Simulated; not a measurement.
# Ni started in the widest void in zincblende InP, 65 atoms, charge 0, part 2 of 4

unnamed code, PAW. The steps go on from the part before.

### 3 HSE06 on the final geometry

Contents of in.yaml:

```yaml
crystal:
  lattice:
    - [11.756020, 0.000000, 0.000000]
    - [0.000000, 11.756020, 0.000000]
    - [0.000000, 0.000000, 11.756020]
  atoms:
    - { symbol: In, position: [0.000633, 0.000280, 0.000411] }
    - { symbol: In, position: [0.998819, 0.000305, 0.499049] }
    - { symbol: In, position: [0.999547, 0.500811, 0.999318] }
    - { symbol: In, position: [0.996096, 0.502084, 0.498476] }
    - { symbol: In, position: [0.499259, 0.000295, 0.998582] }
    - { symbol: In, position: [0.500631, 0.000575, 0.500399] }
    - { symbol: In, position: [0.498641, 0.502020, 0.995934] }
    - { symbol: In, position: [0.497982, 0.510960, 0.497792] }
    - { symbol: In, position: [0.247815, 0.251082, 0.996559] }
    - { symbol: In, position: [0.238982, 0.252392, 0.498011] }
    - { symbol: In, position: [0.249582, 0.750496, 0.999509] }
    - { symbol: In, position: [0.247672, 0.753409, 0.498499] }
    - { symbol: In, position: [0.749681, 0.250483, 0.998594] }
    - { symbol: In, position: [0.749127, 0.249061, 0.500587] }
    - { symbol: In, position: [0.749581, 0.749436, 0.000395] }
    - { symbol: In, position: [0.749626, 0.751097, 0.499151] }
    - { symbol: In, position: [0.251909, 0.006394, 0.251730] }
    - { symbol: In, position: [0.250385, 0.000144, 0.749609] }
    - { symbol: In, position: [0.250052, 0.500039, 0.249836] }
    - { symbol: In, position: [0.250929, 0.498952, 0.743941] }
    - { symbol: In, position: [0.749809, 0.000086, 0.250184] }
    - { symbol: In, position: [0.751566, 0.998333, 0.751376] }
    - { symbol: In, position: [0.744047, 0.498841, 0.250785] }
    - { symbol: In, position: [0.749793, 0.499538, 0.749579] }
    - { symbol: In, position: [0.996709, 0.251047, 0.247540] }
    - { symbol: In, position: [0.998869, 0.250503, 0.749440] }
    - { symbol: In, position: [0.999745, 0.750473, 0.249363] }
    - { symbol: In, position: [0.000602, 0.749510, 0.749343] }
    - { symbol: In, position: [0.498297, 0.252273, 0.238820] }
    - { symbol: In, position: [0.500766, 0.249107, 0.748863] }
    - { symbol: In, position: [0.498709, 0.753364, 0.247425] }
    - { symbol: In, position: [0.499406, 0.751108, 0.749361] }
    - { symbol: P, position: [0.124642, 0.127186, 0.124391] }
    - { symbol: P, position: [0.123343, 0.124247, 0.625099] }
    - { symbol: P, position: [0.124621, 0.625210, 0.124371] }
    - { symbol: P, position: [0.124171, 0.625041, 0.621720] }
    - { symbol: P, position: [0.625363, 0.124183, 0.123062] }
    - { symbol: P, position: [0.626745, 0.122628, 0.626526] }
    - { symbol: P, position: [0.621934, 0.624945, 0.123969] }
    - { symbol: P, position: [0.625484, 0.626380, 0.625243] }
    - { symbol: P, position: [0.372020, 0.377777, 0.119333] }
    - { symbol: P, position: [0.378444, 0.371556, 0.619364] }
    - { symbol: P, position: [0.372959, 0.878055, 0.124025] }
    - { symbol: P, position: [0.374392, 0.875415, 0.623894] }
    - { symbol: P, position: [0.871822, 0.376574, 0.123929] }
    - { symbol: P, position: [0.874043, 0.375029, 0.623970] }
    - { symbol: P, position: [0.874349, 0.875284, 0.124284] }
    - { symbol: P, position: [0.875370, 0.874282, 0.624347] }
    - { symbol: P, position: [0.378938, 0.131352, 0.378672] }
    - { symbol: P, position: [0.374430, 0.125581, 0.873879] }
    - { symbol: P, position: [0.371833, 0.630174, 0.371638] }
    - { symbol: P, position: [0.372752, 0.625423, 0.871263] }
    - { symbol: P, position: [0.874115, 0.125555, 0.374186] }
    - { symbol: P, position: [0.875422, 0.124982, 0.875159] }
    - { symbol: P, position: [0.871449, 0.625357, 0.372461] }
    - { symbol: P, position: [0.874237, 0.625237, 0.873967] }
    - { symbol: P, position: [0.119505, 0.377833, 0.371786] }
    - { symbol: P, position: [0.124144, 0.376556, 0.871639] }
    - { symbol: P, position: [0.124248, 0.878045, 0.372721] }
    - { symbol: P, position: [0.124508, 0.875304, 0.874119] }
    - { symbol: P, position: [0.619485, 0.371399, 0.378314] }
    - { symbol: P, position: [0.624207, 0.375044, 0.873820] }
    - { symbol: P, position: [0.624131, 0.875365, 0.374133] }
    - { symbol: P, position: [0.624594, 0.874234, 0.875149] }
    - { symbol: Ni, position: [0.455491, 0.294395, 0.455671] }
  symmetry: { detect: false }
kpoints:
  mp_grid: { grid: [1, 1, 1], shift: [0.25, 0.25, 0.25] }
hamiltonian:
  xc: hse06
scf:
  occupations: { method: fermi_dirac, width: 0.01 }
output:
  forces: true
  eigenvalues: true
  populations: true
  eigenstates: { kpoints: [[0.25, 0.25, 0.25]], e_range: [-6.0, 6.0], localisation: true }
  write_density: true
  write_potential: true
  elf: true
  volumetric_format: npy
```

Launch:

```console
$ dft run in.yaml --threads 4 --pin off --max-ram 42750MiB --runs-dir r --events-out ev --progress --plain --backend cuda --devices 0, --max-vram 37GiB
```

What it wrote:

```text
Pseudopotentials: kind: paw
Functional definition: HSE06
  parameter a = 0.25
  parameter omega = 0.11/bohr
  exchange = pbe_x - a*pbe_x_sr(omega) + a*exact_x_sr(omega)
  correlation = pbe_c
Crystal: 65 atoms, lattice volume = 1624.729 Å³
Basis set: ecut = 420 eV, 31559 PW (Γ), exchange–correlation on 160×160×160 points (8 copies of the dense FFT grid, shifted against one another)
Bands: 362, of which v1, the nominal top of the filled ones, is band 297 counted from 1 (296 counted from 0)
Symmetry: 1 space group operations
k-points: 1
Non-local potential: In, projectors of the file, l = 0: 2, l = 1: 2, l = 2: 2, l = 3: 2
Non-local potential: P, projectors of the file, l = 0: 2, l = 1: 2, l = 2: 2
Non-local potential: Ni, projectors of the file, l = 0: 3, l = 1: 2, l = 2: 3, l = 3: 1
PAW form: soft (Blöchl's): semilocal exchange-correlation on the pseudo side does not see the compensation charge
PAW frozen core: In, regenerated for the run's functional, and the local potential with it (the file was generated under x = pbe(κ = 0.804, μ = 0.2195149727645171), c = pbe(β = 0.06672455060314922))
PAW frozen core: P, regenerated for the run's functional, and the local potential with it (the file was generated under x = pbe(κ = 0.804, μ = 0.2195149727645171), c = pbe(β = 0.06672455060314922))
PAW frozen core: Ni, regenerated for the run's functional, and the local potential with it (the file was generated under x = pbe(κ = 0.804, μ = 0.2195149727645171), c = pbe(β = 0.06672455060314922))
PAW one-centre angular grid: In, 590 points (default); XC on 64 Gauss nodes
PAW one-centre angular grid: P, 110 points (default); XC on 64 Gauss nodes
PAW one-centre angular grid: Ni, 590 points (default); XC on 96 Gauss nodes
Initial density: superposition of atomic densities (neutral atoms: chi_scale 0, normalization atom), corrected by the library's trained network
Initial wavefunctions: pseudopotential atomic-orbital guess
Functional: x = pbe(κ = 0.804, μ = 0.2195149727645171), c = pbe(β = 0.06672455060314922), warm-up for x = pbe(κ = 0.804, μ = 0.2195149727645171) + 0.25 (exact − pbe) at short range (hse, ω = 0.20786987370883472 Å⁻¹), c = pbe(β = 0.06672455060314922); HSE06 as pw.x's `hse` composes it (authors' and Libxc's form: `xc: wpbeh`)
SCF iter   1: F=—  HF=-209166.216394 eV  |F-HF|=—  |Δ(HF+E_count)|=         —  Δρ=7.59e-3  dr2=1.27e0  ethr=1.77e-3  ⟨swp⟩=20.0  Hψ=1985  notcnv=1
preconditioner: auto → none  [insulator: Δε(μ)=1.377 eV  Ē_g=13.159 eV  σ=0.010 eV  W_gap=1.00  n_scr=340 (ndim 8)  ℏωp=22.3 eV  f_vac=0.024  D(μ)=0.00/eV (n_scr^D=0)]
SCF iter   2: F=—  HF=-209170.919106 eV  |F-HF|=—  |Δ(HF+E_count)|=    4.70e0  Δρ=1.30e-1  dr2=3.41e2  ethr=2.13e-4  ⟨swp⟩=20.0  Hψ=1242  notcnv=1  defer=4  recentre
SCF iter   3: F=—  HF=-209166.230846 eV  |F-HF|=—  |Δ(HF+E_count)|=    4.69e0  Δρ=5.99e-3  dr2=8.78e-1  ethr=2.13e-4  ⟨swp⟩=10.0  Hψ=1204  notcnv=0
SCF iter   4: F=—  HF=-209166.184571 eV  |F-HF|=—  |Δ(HF+E_count)|=   4.63e-2  Δρ=5.93e-3  dr2=6.88e-1  ethr=1.48e-4  ⟨swp⟩=20.0  Hψ=758  notcnv=1
SCF iter   5: F=—  HF=-209166.139305 eV  |F-HF|=—  |Δ(HF+E_count)|=   4.53e-2  Δρ=5.05e-3  dr2=4.02e-1  ethr=1.16e-4  ⟨swp⟩=20.0  Hψ=779  notcnv=1
SCF iter   6: F=—  HF=-209166.125627 eV  |F-HF|=—  |Δ(HF+E_count)|=   1.37e-2  Δρ=3.08e-3  dr2=2.14e-1  ethr=6.77e-5  ⟨swp⟩=6.0  Hψ=749  notcnv=0  defer=2
SCF iter   7: F=—  HF=-209166.114147 eV  |F-HF|=—  |Δ(HF+E_count)|=   1.15e-2  Δρ=1.46e-3  dr2=6.27e-2  ethr=3.60e-5  ⟨swp⟩=18.0  Hψ=775  notcnv=0  defer=2
iter 8 solved again at ethr=9.29e-7 eV; its pass at ethr=1.06e-5 eV (dr2=5.52e-3 eV) is discarded
SCF iter   8: F=—  HF=-209166.111085 eV  |F-HF|=—  |Δ(HF+E_count)|=   3.06e-3  Δρ=4.91e-4  dr2=5.34e-3  ethr=9.29e-7  ⟨swp⟩=13.0  Hψ=1882  notcnv=0  defer=8
SCF iter   9: F=—  HF=-209166.110308 eV  |F-HF|=—  |Δ(HF+E_count)|=   7.78e-4  Δρ=5.25e-4  dr2=5.32e-3  ethr=8.99e-7  ⟨swp⟩=8.0  Hψ=1023  notcnv=0  defer=6
[... 2 lines left out ...]
SCF 1 stopped early in 11 iterations: F = -209166.109595 eV  dr2 = 6.00e-5
Initial density: handed on by an earlier stage of this run
Initial wavefunctions: those handed on with the density
Functional: x = pbe(κ = 0.804, μ = 0.2195149727645171) + 0.25 (exact − pbe) at short range (hse, ω = 0.20786987370883472 Å⁻¹), c = pbe(β = 0.06672455060314922); HSE06 as pw.x's `hse` composes it (authors' and Libxc's form: `xc: wpbeh`)
Exchange kernel: α = 0.2500, screened, ω = 0.2079 Å⁻¹, Wigner–Seitz truncation, v(0) = 972.5779 eV·Å³, q-mesh 1×1×1, nearest image of the exchange supercell L = 11.76 Å, pair-density grid 54×54×54, without the augmentation charges, whose exchange is taken in its separable form (sized by the pseudopotential files, 80×80×80 at the most)
Frozen-core exchange: fock
[... 1 line left out ...]
preconditioner: auto → none  [insulator: Δε(μ)=2.197 eV  Ē_g=15.099 eV  σ=0.010 eV  W_gap=1.00  n_scr=340 (ndim 8)  ℏωp=22.3 eV  f_vac=0.016  D(μ)=0.00/eV (n_scr^D=0)]
[... 9 lines left out ...]
SCF iter  11: F=—  HF=-209309.066369 eV  |F-HF|=—  |Δ(HF+E_count)|=   1.23e-3  Δρ=5.21e-4  dr2=5.45e-3  ethr=1.01e-7  ⟨swp⟩=7.0  Hψ=737  notcnv=0
SCF iter  12: F=-209309.065750 eV  HF=-209309.065784 eV  |F-HF|=3.47e-5  |Δ(HF+E_count)|=   5.85e-4  Δρ=4.58e-5  dr2=5.45e-5  ethr=1.01e-7  ⟨swp⟩=6.0  Hψ=808  notcnv=0
SCF 2 stopped early in 12 iterations: F = -209309.065750 eV  dr2 = 5.45e-5
  Residual-converged pass: ⟨swp⟩=6.0  Hψ=1120  notcnv=0  max |occ|·‖R‖ = 5.8e-6 eV (tolerance 6.7e-6 eV)  dr2=4.63e-5  dr2_onsite=3.14e-6  max |Δocc| = 0.0e0
hybrid outer 1: dexx = +2.268e-1 eV, tail = 3.88e-4 eV
SCF iter   1: F=—  HF=-209309.060486 eV  |F-HF|=—  |Δ(HF+E_count)|=         —  Δρ=6.03e-5  dr2=5.07e-5  ethr=3.26e-7  ⟨swp⟩=19.0  Hψ=961  notcnv=0
preconditioner: auto → none  [insulator: Δε(μ)=1.950 eV  Ē_g=15.061 eV  σ=0.010 eV  W_gap=1.00  n_scr=340 (ndim 8)  ℏωp=22.3 eV  f_vac=0.017  D(μ)=0.00/eV (n_scr^D=0)]
SCF iter   2: F=—  HF=-209309.060487 eV  |F-HF|=—  |Δ(HF+E_count)|=   1.18e-6  Δρ=1.56e-5  dr2=4.76e-6  ethr=7.77e-9  ⟨swp⟩=5.0  Hψ=958  notcnv=0
SCF iter   3: F=—  HF=-209309.060498 eV  |F-HF|=—  |Δ(HF+E_count)|=   1.10e-5  Δρ=1.46e-5  dr2=6.65e-6  ethr=5.78e-10  ⟨swp⟩=7.0  Hψ=1209  notcnv=0  defer=8
SCF iter   4: F=—  HF=-209309.060498 eV  |F-HF|=—  |Δ(HF+E_count)|=   7.32e-7  Δρ=4.60e-6  dr2=3.26e-6  ethr=5.78e-10  ⟨swp⟩=8.0  Hψ=852  notcnv=0  defer=3
SCF iter   5: F=—  HF=-209309.060497 eV  |F-HF|=—  |Δ(HF+E_count)|=   6.30e-7  Δρ=2.44e-6  dr2=4.31e-7  ethr=5.28e-10  ⟨swp⟩=5.0  Hψ=711  notcnv=0  defer=3
SCF iter   6: F=—  HF=-209309.060497 eV  |F-HF|=—  |Δ(HF+E_count)|=   3.35e-8  Δρ=1.04e-6  dr2=7.97e-8  ethr=5.21e-11  ⟨swp⟩=8.0  Hψ=923  notcnv=0  defer=5
SCF iter   7: F=—  HF=-209309.060497 eV  |F-HF|=—  |Δ(HF+E_count)|=   4.91e-7  Δρ=2.73e-6  dr2=1.07e-7  ethr=9.50e-12 (applied; sched 3.94e-12)  ⟨swp⟩=9.0  Hψ=1225  notcnv=0  defer=18
SCF iter   8: F=-209309.060497 eV  HF=-209309.060497 eV  |F-HF|=6.46e-9  |Δ(HF+E_count)|=   2.21e-8  Δρ=6.61e-7  dr2=1.23e-8  ethr=8.30e-12 (applied; sched 3.94e-12)  ⟨swp⟩=6.0  Hψ=752  notcnv=0  defer=6
SCF 3 converged in 8 iterations: F = -209309.060497 eV  dr2 = 1.23e-8
  Residual-converged pass: ⟨swp⟩=3.0  Hψ=736  notcnv=0  max |occ|·‖R‖ = 2.4e-6 eV (tolerance 2.5e-6 eV)  dr2=1.14e-8  dr2_onsite=1.28e-9  max |Δocc| = 0.0e0
[... from here the SCF cycle lines were not kept, up to the last twenty ...]
hybrid outer 2: dexx = +1.287e-5 eV, tail = 2.05e-7 eV, Δε = 7.19e-3 eV (about 2.09e-4 eV left of the loop's levels), ΔF = 5.27e-3 eV/Å (tail 6.89e-4)
NSCF: frozen V_eff on 1 k-points
hybrid SCF converged: 2 outer / 20 inner (+11 warm-up), last move |dexx| = 1.29e-5 eV, tail = 2.05e-7 eV
Stability not checked: this state was not tested for a lower state beside it, because the functional holds exact exchange (a hybrid, or Hartree-Fock), whose exchange loop this test does not read (fock_operator; see scf.lower_state_search)
Free energy (F): -209309.060497 eV
Harris-Foulkes:  -209309.060497 eV  (|F-HF|=6.46e-9)
Internal energy: -209309.060497 eV  (E = F + TS)
E sigma→0 (E₀):  -209309.060497 eV
Fermi energy:    7.956915 eV
--- Per-component energies (eV) ---
  E_band       = -3053.132446
  E_kinetic    = 10326.271582
  E_local      = -51661.398541  (includes V_loc(G=0)·N_el)
  E_nonlocal   = 13493.244464
  E_hartree    = 20808.378482
  E_xc         = -7132.087682
  E_vxc        = -4194.350703  (∫ρ·V_xc dr)
  E_exx        = -1391.409735  (= α·E_x^exact, valence–valence)
  E_paw        = -153443.349326  (= ΣΔE_a)
  E_vpaw       = -9850.826990  (= ΣTr[D̂ρ^β])
  E_aug_tail   = 0.001470  (compensation charges beyond the density's cutoff)
  E_ewald      = -40322.433365
  E_core_change = 13.722181  (= ΣΔE_core)
  E_smearing   = -0.000000  (= −TS)
  E_closure    = -0.000028  (closes the sum)
  Σ components = -209309.060497   (vs F -209309.060497, Δ=0.00e0)
--- Forces (eV/Å), atoms counted from 1 ---
  atom   1  In    -0.00283345     0.00076620    -0.00253810
  atom   2  In    -0.00173993     0.00614487     0.00269904
  atom   3  In    -0.00714659    -0.00933062    -0.00483046
  atom   4  In     0.00359865    -0.00248499    -0.00771319
  atom   5  In     0.00396080     0.00443765    -0.00417967
  atom   6  In    -0.01221509     0.00758409    -0.01621035
  atom   7  In    -0.00373027    -0.00083885    -0.00132643
  atom   8  In    -0.00002698    -0.07625614     0.00066479
  atom   9  In    -0.00469149    -0.00044348    -0.00444869
  atom  10  In     0.07023874     0.00013842     0.00922108
  atom  11  In     0.00019208    -0.00072717    -0.01035691
  atom  12  In    -0.00448529    -0.00599279     0.00067559
  atom  13  In    -0.00808914    -0.00345717    -0.00125539
  atom  14  In    -0.00818878     0.00955862    -0.01424752
  atom  15  In    -0.00656429    -0.00796745    -0.00073743
  atom  16  In    -0.00612195    -0.00271552    -0.00231644
  atom  17  In     0.01716464     0.01302795     0.01311005
  atom  18  In    -0.00580710     0.00593603    -0.01333781
  atom  19  In    -0.00982987    -0.00275062    -0.00970632
  atom  20  In     0.02190751    -0.02928471    -0.02645674
  atom  21  In    -0.01047163     0.00814157    -0.00915883
  atom  22  In    -0.00863848     0.00787263    -0.01062129
  atom  23  In    -0.02430915    -0.03072144     0.02146045
  atom  24  In    -0.01026528     0.00047959    -0.01157811
  atom  25  In     0.00266664     0.00402303    -0.00236991
  atom  26  In    -0.00349519    -0.00466203    -0.00889817
  atom  27  In    -0.01169377    -0.00197736    -0.00209445
  atom  28  In    -0.00096111    -0.00795828    -0.00664929
  atom  29  In     0.00490827     0.00263773     0.06982189
  atom  30  In    -0.01170976     0.01156340    -0.00817615
  atom  31  In     0.00055979    -0.00605414    -0.00417252
  atom  32  In    -0.00267872    -0.00214644    -0.00600989
  atom  33  P     -0.00063806    -0.00171564     0.00273324
  atom  34  P     -0.01401987    -0.00710121     0.01077618
  atom  35  P     -0.00177510     0.00332629    -0.00071810
  atom  36  P      0.00025377     0.00877898     0.01645516
  atom  37  P      0.01216567    -0.00450011    -0.01206488
  atom  38  P      0.02370597    -0.01896460     0.02510832
  atom  39  P      0.01628089     0.01263829    -0.00018534
  atom  40  P      0.01021711     0.01453282     0.00787577
  atom  41  P      0.00782857    -0.00457337     0.01366892
  atom  42  P     -0.12884329     0.10670429     0.17687265
  atom  43  P     -0.00360008    -0.00302008     0.00563047
  atom  44  P      0.00341854     0.00243061     0.00518569
  atom  45  P      0.01220216     0.00808449     0.00031120
  atom  46  P      0.00304882    -0.00023584     0.00734987
  atom  47  P      0.00637874    -0.00157669     0.00511727
  atom  48  P     -0.00036067     0.00444028     0.00152122
  atom  49  P     -0.10649974    -0.18821721    -0.10645450
  atom  50  P      0.00351981    -0.00182482     0.00541429
  atom  51  P      0.01413433    -0.00666747     0.01098453
  atom  52  P      0.00003794     0.01036764     0.01882751
  atom  53  P      0.00274232    -0.00270630     0.00491868
  atom  54  P      0.00159475    -0.00068122     0.00157740
  atom  55  P      0.01950091     0.01409967     0.00334954
  atom  56  P      0.00629033     0.00272786     0.00880088
  atom  57  P      0.00511646    -0.00546969     0.00357558
  atom  58  P      0.00288772     0.00900079     0.01351443
  atom  59  P      0.00349255    -0.00340154     0.00009405
  atom  60  P      0.00525065    -0.00073659     0.00630647
  atom  61  P      0.17512830     0.10971481    -0.12984474
  atom  62  P      0.00296440    -0.00238244     0.00332482
  atom  63  P      0.00080498     0.00313253     0.00808981
  atom  64  P      0.00017887     0.00567888     0.00260786
  atom  65  Ni    -0.04271973     0.05119674    -0.04870428
  max |Σ_I F_I| component: 3.77e-4 eV/Å
--- Band table (eV) ---
  k-point 0: bands = [... 285 lower levels ..., "5.6363", "5.6540", "5.7745", "5.8384", "5.9075", "6.1530", "6.1767", "6.1933", "6.2789", "6.3845", "6.8117", "6.9827", "8.9312", "8.9794", "9.2607", "9.3164", "9.3524", "9.6041", "9.6856", "9.7039", "9.7472", "9.7903", "9.7976", "9.8648", ... 53 higher levels ...]
--- Löwdin populations: 65 sites ---
  site symbol       q [e]
     0     In     12.6527
     1     In     12.6542
[... 5 atoms left out ...]
     7     In     12.7163
[... 1 atom left out ...]
     9     In     12.7078
[... 8 atoms left out ...]
    18     In     12.6433
[... 9 atoms left out ...]
    28     In     12.7072
[... 11 atoms left out ...]
    40      P      5.2987
    41      P      5.3080
[... 6 atoms left out ...]
    48      P      5.3040
[... 1 atom left out ...]
    50      P      5.2982
[... 13 atoms left out ...]
    64     Ni     17.6474
  spilling = 0.002733 (of n_electrons = 594.000000)
```

Wall time 54 s (1 × NVIDIA H100 80GB HBM3 with 4 threads of AMD EPYC 7R13, shared host); peak host memory 4.5 GiB.

Top filled level 6.983 eV, lowest empty level 8.931 eV: 1.95 eV apart at the single k point (¼, ¼, ¼). This point lies off Γ, so the spacing can exceed the gap by much.

Frontier states and how far they spread:

| level (eV) | spin | filling | atoms sharing it | main element | its share | largest atom |
| --- | --- | --- | --- | --- | --- | --- |
| -0.60 | both | 2.00 | 24.5 | P | 0.65 | Ni65 (0.16) |
| -0.17 | both | 2.00 | 4.8 | Ni | 0.43 | Ni65 (0.43) |
| 0.00 | both | 2.00 | 6.2 | P | 0.47 | Ni65 (0.36) |
| 1.95 | both | 0.00 | 60.1 | In | 0.51 | – |
| 2.00 | both | 0.00 | 64.3 | P | 0.50 | – |
| 2.28 | both | 0.00 | 55.2 | In | 0.53 | – |
| 2.33 | both | 0.00 | 61.5 | In | 0.55 | – |
| 2.37 | both | 0.00 | 63.0 | In | 0.56 | – |

The largest force by HSE06 is 0.24 eV/Å, on P61: the geometry is not this level's minimum.

Density in a lattice plane of the grid's cell (edges 11.76 and 11.76 Å, at 0.294 of the third edge), which holds Ni.

Ten even steps from ' ' (0.02 e/Å³) to '@' (49.16 e/Å³):
```
                                                
                                                
                                                
                                                
                                                
                                                
                                                
                                                
                                                
            ..        ..                        
                    ..@@..                      
                                                
                                                
                                                
..                                              
                                                
                                                
                                                
                                                
            ..                                  
```
Columns run along the first of these edges and rows up along the second, over one cell in 24 and 20 even steps from the bottom left corner. Atoms in the plane (fractional): Ni at (0.46, 0.46).

ELF in the same plane.

Ten even steps from ' ' (0.01) to '@' (0.83):
```
  ::++##==::::--::..      ::**%%==::::--::..    
::**%%@@@@++::::....    ::**%%@@@@**::::....    
::**@@@@%%**::    ....::::**@@@@%%**::    ....::
::::++%%**::      ..::--::::++%%**::      ..::--
  ::::--..      ..::::::  ::::--..      ..::::::
::--::..      --**%%++::::--::..      ::**%%==::
::::....    ::**%%@@@@**::......    ::**%%@@@@**
::    ..::::::**@@%%%%++::      ..::::**@@@@%%**
      ..::--::::****--....    ..::--::::++%%**::
    ..::::..  ::::::::--::....::::::  ::::--..  
  ::**##--::::::::::==%%--..++%%++::::--::..    
::**%%@@@@==::::::::::--..==%%@@@@**::::....    
::**@@@@%%++..  ..::::::--**@@@@%%**::    ....::
::::++%%++::      ..::::::::++%%**--      ..::--
  ::::--..      ..::::::  ::::--::      ..::::::
::--::..      ::++##--::::--::..      ::**%%==::
::::....    ::**%%@@@@==::::::..    ::**%%@@@@++
::    ....::::**@@@@%%**::    ....::::**@@@@%%**
      ..::--::::++%%++::      ..::--::::++%%++::
    ..::::::  ::::--..      ..::::::  ::::--..  
```
Columns run along the first of these edges and rows up along the second, over one cell in 24 and 20 even steps from the bottom left corner. Atoms in the plane (fractional): Ni at (0.46, 0.46).

Both are smooth fields of the valence electrons: close to the nuclei they are not physical.

The highest ELF values outside the cores: 0.91 on the P–In line, 0.9 Å from P; 0.91 in the shell around P, 0.8 Å from P.

[end of part 2 of 4]
